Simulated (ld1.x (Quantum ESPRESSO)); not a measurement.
# Pseudopotential generation for Pb: PAW, PBE

Task: generate the file, and judge it by its errors in other configurations, its logarithmic derivatives, its ghosts and its cutoff.

The numbers are computed with ld1.x (Quantum ESPRESSO) 7.5 (PBE, scalar-relativistic, spin-unpolarised reference atom).

### 1 The atom and the settings

The settings as typed:

* element: lead (Pb, Z = 82)
* type: PAW
* frozen core: [Xe] 4f14
* valence charge: 14
* reference configuration: 5d10 6s2 6p0 (charge +2)
* partial waves: 6s (bound): rcut 2.18, rcutus 2.84 bohr; 6s channel at 2.95 Ry: rcut 2.18, rcutus 2.84 bohr; 6p (bound, empty): rcut 2.24, rcutus 2.78 bohr; 6p channel at 0.55 Ry: rcut 2.24, rcutus 2.78 bohr; 5d (bound): rcut 1.98, rcutus 2.24 bohr; 5d channel at -2.1 Ry: rcut 1.98, rcutus 2.24 bohr; 5f channel at 0.5 Ry: rcut 1.98, rcutus 2.32 bohr
* local potential: all-electron potential smoothed inside 2.72 bohr (lloc = -1)
* core correction: Bessel-smoothed model core inside 1.20 bohr
* augmentation charge: PSQ, radius 2.06 bohr

An earlier all-electron run gives the scale for the radii.

All-electron outer shells of the reference configuration (PBE, scalar-relativistic, ld1.x):

| shell | level (eV) | outermost node (bohr) | outermost maximum (bohr) |
| --- | --- | --- | --- |
| 5p | -102.61 | 0.49 | 0.88 |
| 5d | -37.85 | 0.52 | 1.07 |
| 6s | -27.44 | 1.01 | 1.93 |
| 6p | -17.17 | 1.18 | 2.41 |
| 5f | -4.32 | 0.61 | 5.04 |

### 2 The generation run

Contents of Pb.in:

```
 &input
   title='Pb', zed=82., rel=1, dft='PBE', iswitch=3,
   config='[Xe] 4f14 5d10 5f-2 6s2 6p0',
   nld=4, rlderiv=3.10, eminld=-5.0, emaxld=5.0, deld=0.02
 /
 &inputp
   pseudotype=3, lpaw=.true., tm=.true., lloc=-1, rcloc=2.72,
   nlcc=.true., new_core_ps=.true., rcore=1.20,
   which_augfun='PSQ', rmatch_augfun=2.06,
   file_pseudopw='Pb.UPF', file_wfcaegen='ae.wfc', file_wfcncgen='nc.wfc', file_beta='beta', file_chi='chi', file_wfcusgen='us.wfc'
 /
7
6S  1  0   2.00   0.00  2.18  2.84  0.0
6S  1  0   0.00   2.95  2.18  2.84  0.0
6P  2  1   0.00   0.00  2.24  2.78  0.0
6P  2  1   0.00   0.55  2.24  2.78  0.0
5D  3  2  10.00   0.00  1.98  2.24  0.0
5D  3  2   0.00  -2.10  1.98  2.24  0.0
5F  4  3  -2.00   0.50  1.98  2.32  0.0
 &test
   configts(1)='5d10 6s2 6p0'
 /
```

Command:

```console
$ ld1.x < Pb.in > Pb.out
```

The output, Pb.out (without the banner and most projector matrices):

```text
     Program LD1 v.7.5

     !!!!!!!!!!!!!!!!!!! WARNING !!!!!!!!!!!!!!!!!!!!!!!
     Message from routine ld1_readin:
     US requires at least two energies per channel 5F
     !!!!!!!!!!!!!!!!!!!!!!!!!!!!!!!!!!!!!!!!!!!!!!!!!!!
     --------------------------- All-electron run ----------------------------

     Pb
     scalar relativistic calculation

     atomic number is 82.00
     dft =PBE   lsd =0 sic =0 latt =0  beta=0.20 tr2=1.0E-14
     Exchange-correlation= PBE
                           (   1   4   3   4   0   0   0)
     mesh =1281 r(mesh) =  98.81810 a.u. xmin = -7.00 dx = 0.01250
     1 Ry =  13.60569312 eV, c = 137.03599908

     n l     nl                  e(Ry)          e(Ha)          e(eV)
     1 0     1S 1( 2.00)     -6479.3108     -3239.6554    -88155.5146
     2 0     2S 1( 2.00)     -1159.8945      -579.9473    -15781.1687
     2 1     2P 1( 6.00)      -994.8827      -497.4414    -13536.0688
     3 0     3S 1( 2.00)      -279.3744      -139.6872     -3801.0825
     3 1     3P 1( 6.00)      -232.0718      -116.0359     -3157.4973
     4 0     4S 1( 2.00)       -64.2083       -32.1042      -873.5988
     4 1     4P 1( 6.00)       -48.7103       -24.3552      -662.7379
     3 2     3D 1(10.00)      -183.8852       -91.9426     -2501.8851
     5 0     5S 1( 2.00)       -11.8284        -5.9142      -160.9333
     5 1     5P 1( 6.00)        -7.5418        -3.7709      -102.6120
     4 2     4D 1(10.00)       -30.7882       -15.3941      -418.8953
     4 3     4F 1(14.00)       -11.0021        -5.5011      -149.6916
     5 2     5D 1(10.00)        -2.7816        -1.3908       -37.8462
     6 0     6S 1( 2.00)        -2.0170        -1.0085       -27.4425
     6 1     6P 1( 0.00)        -1.2623        -0.6311       -17.1740

     final scf error:  2.9E-15 reached in  26 iterations

     Etot =  -41762.353306 Ry,  -20881.176653 Ha, -568205.763175 eV

     Ekin =   47220.860813 Ry,   23610.430406 Ha,  642472.541223 eV
     Encl = -104191.030156 Ry,  -52095.515078 Ha,-1417591.182473 eV
     Eh   =   15979.749051 Ry,    7989.874525 Ha,  217415.561764 eV
     Exc  =    -771.933013 Ry,    -385.966507 Ha,  -10502.683689 eV

     normalization and overlap integrals

     s(1S/1S) =  1.000000  <r> =   0.0160  <r2> =    0.0004  r(max) =   0.0099
     s(2S/2S) =  1.000000  <r> =   0.0676  <r2> =    0.0054  r(max) =   0.0575
     s(2P/2P) =  1.000000  <r> =   0.0614  <r2> =    0.0046  r(max) =   0.0476
     s(3S/3S) =  1.000000  <r> =   0.1745  <r2> =    0.0348  r(max) =   0.1601
     s(3P/3P) =  1.000000  <r> =   0.1765  <r2> =    0.0361  r(max) =   0.1622
     s(4S/4S) =  1.000000  <r> =   0.3842  <r2> =    0.1665  r(max) =   0.3609
     s(4P/4P) =  1.000000  <r> =   0.4100  <r2> =    0.1909  r(max) =   0.3842
     s(3D/3D) =  1.000000  <r> =   0.1599  <r2> =    0.0299  r(max) =   0.1311
     s(5S/5S) =  1.000000  <r> =   0.8535  <r2> =    0.8161  r(max) =   0.7932
     s(5P/5P) =  1.000000  <r> =   0.9769  <r2> =    1.0764  r(max) =   0.8766
     s(4D/4D) =  1.000000  <r> =   0.4310  <r2> =    0.2143  r(max) =   0.3890
     s(4F/4F) =  1.000000  <r> =   0.4538  <r2> =    0.2467  r(max) =   0.3520
     s(5D/5D) =  1.000000  <r> =   1.2921  <r2> =    1.9357  r(max) =   1.0707
     s(6S/6S) =  1.000000  <r> =   2.1757  <r2> =    5.3143  r(max) =   1.9266
     s(6P/6P) =  1.000000  <r> =   2.7801  <r2> =    8.7047  r(max) =   2.4128

     ------------------------ End of All-electron run ------------------------

     --------------------- Generating PAW atomic setup --------------------

      Generating local potential from pseudized AE potential:
      Matching radius rcloc =   2.7200

      Local pseudo, rcloc= 2.700 Estimated cut-off energy=     3.18 Ry

      Computing core charge for nlcc:

       r > 1.21 : true rho core
      Core charge pseudized with two Bessel functions
      Integrated core pseudo-charge :  15.89
      Wfc-us  6S rcutus= 2.839  Estimated cut-off energy=     6.42 Ry
      Wfc-us  6S rcutus= 2.839  Estimated cut-off energy=     6.86 Ry
      Wfc-us  6P rcutus= 2.768  Estimated cut-off energy=    10.11 Ry
      Wfc-us  6P rcutus= 2.768  Estimated cut-off energy=    16.10 Ry
      Wfc-us  5D rcutus= 2.267  Estimated cut-off energy=    23.82 Ry
      Wfc-us  5D rcutus= 2.267  Estimated cut-off energy=    38.27 Ry
      Wfc-us  5F rcutus= 2.324  Estimated cut-off energy=    28.41 Ry

     Required augmentation: PSQ   radius:    2.060000

     Q pseudized with Bessel functions
     Expected ecutrho=     131.2388 due to l1=  3   l2=  3

     Estimated PAW energy = -868.824490 Ryd

     The PAW screened D coefficients
     3.79737     3.80470     0.00000     0.00000     0.00000     0.00000
     0.00000
     3.80470     3.81430     0.00000     0.00000     0.00000     0.00000
     0.00000
     0.00000     0.00000     0.80433     0.76230     0.00000     0.00000
     0.00000
     0.00000     0.00000     0.76230     0.76158     0.00000     0.00000
     0.00000
     0.00000     0.00000     0.00000     0.00000    -2.86897    -1.66438
     0.00000
     0.00000     0.00000     0.00000     0.00000    -1.66438    -1.47130
     0.00000
     0.00000     0.00000     0.00000     0.00000     0.00000     0.00000
    -0.18534

     The PAW descreened D coefficients (US)
     0.04315    -2.39148     0.00000     0.00000     0.00000     0.00000
     0.00000
    -2.39148    -2.05689     0.00000     0.00000     0.00000     0.00000
     0.00000
     0.00000     0.00000     0.24593     0.15272     0.00000     0.00000
     0.00000
     0.00000     0.00000     0.15272     0.06179     0.00000     0.00000
     0.00000
     0.00000     0.00000     0.00000     0.00000     0.72393    -0.15685
     0.00000
     0.00000     0.00000     0.00000     0.00000    -0.15685    -1.54416
     0.00000
     0.00000     0.00000     0.00000     0.00000     0.00000     0.00000
     0.05508

     ------------------- End of pseudopotential generation -------------------

     [... the all-electron block is printed once more ...]


     Computing logarithmic derivative in   3.11756
     Computing logarithmic derivative in   3.11756
     Computing the partial wave expansion
     R is outside the sphere for l=    0 j= 0.00
     R is outside the sphere for l=    0 j= 0.00
     R is outside the sphere for l=    1 j= 0.00
     R is outside the sphere for l=    1 j= 0.00
     R is outside the sphere for l=    2 j= 0.00
     R is outside the sphere for l=    2 j= 0.00
     R is outside the sphere for l=    3 j= 0.00

     ---------------------- Testing the pseudopotential ----------------------

     Pb
     scalar relativistic calculation

     atomic number is 82.00   valence charge is 14.00
     dft = SLA  PW   PBX  PBC   lsd =0 sic =0 latt =0  beta=0.20 tr2=1.0E-14
     mesh =1281 r(mesh) =  98.81810 xmin = -7.00 dx = 0.01250

     n l     nl             e AE (Ry)        e PS (Ry)    De AE-PS (Ry)
     3 2     5D   1(10.00)       -2.78165       -2.78165       -0.00000
     1 0     6S   1( 2.00)       -2.01698       -2.01698       -0.00000
     2 1     6P   1( 0.00)       -1.26226       -1.26227        0.00000

     eps = 2.5E-15  iter =  3

     Etot =  -41762.353306 Ry,  -20881.176653 Ha, -568205.763175 eV
     Etotps =  -868.824489 Ry,    -434.412245 Ha,  -11820.959376 eV

     Ekin =     258.261628 Ry,     129.130814 Ha,    3513.828452 eV
     Encl =    -446.293923 Ry,    -223.146962 Ha,   -6072.138159 eV
     Ehrt =      91.140820 Ry,      45.570410 Ha,    1240.034031 eV
     Ecxc =    -771.933014 Ry,    -385.966507 Ha,  -10502.683700 eV
     (Ecc =     -35.227692 Ry,     -17.613846 Ha,    -479.297163 eV)

     ---------------------- End of pseudopotential test ----------------------
```

Run time: 1.8 s. Hardware: 1 thread of Neoverse-V2, shared host. (Generation and the later configuration tests together.)

All-electron and pseudo partial waves u(r) = r·R(r), from the program's wave files:

| r (bohr) | 6s AE | 6s PS |
| --- | --- | --- |
| 0.142 | -0.1750 | 0.1491 |
| 0.284 | 0.2575 | 0.2940 |
| 0.426 | 0.0298 | 0.4308 |
| 0.568 | -0.3151 | 0.5558 |
| 0.710 | -0.4008 | 0.6659 |
| 0.852 | -0.2662 | 0.7588 |
| 0.994 | -0.0317 | 0.8329 |
| 1.136 | 0.2144 | 0.8875 |
| 1.278 | 0.4264 | 0.9224 |
| 1.420 | 0.5882 | 0.9386 |
| 1.562 | 0.6990 | 0.9376 |
| 1.704 | 0.7647 | 0.9213 |
| 1.846 | 0.7936 | 0.8921 |
| 1.988 | 0.7940 | 0.8527 |
| 2.130 | 0.7734 | 0.8059 |
| 2.272 | 0.7379 | 0.7540 |
| 2.414 | 0.6927 | 0.6994 |
| 2.556 | 0.6419 | 0.6438 |
| 2.698 | 0.5884 | 0.5886 |
| 2.840 | 0.5346 | 0.5346 |
| 2.982 | 0.4820 | 0.4820 |
| 3.124 | 0.4319 | 0.4319 |
| 3.266 | 0.3848 | 0.3848 |
| 3.408 | 0.3412 | 0.3412 |
| 3.550 | 0.3011 | 0.3011 |
| 3.692 | 0.2647 | 0.2647 |

(Part 1 of 2 ends here.)
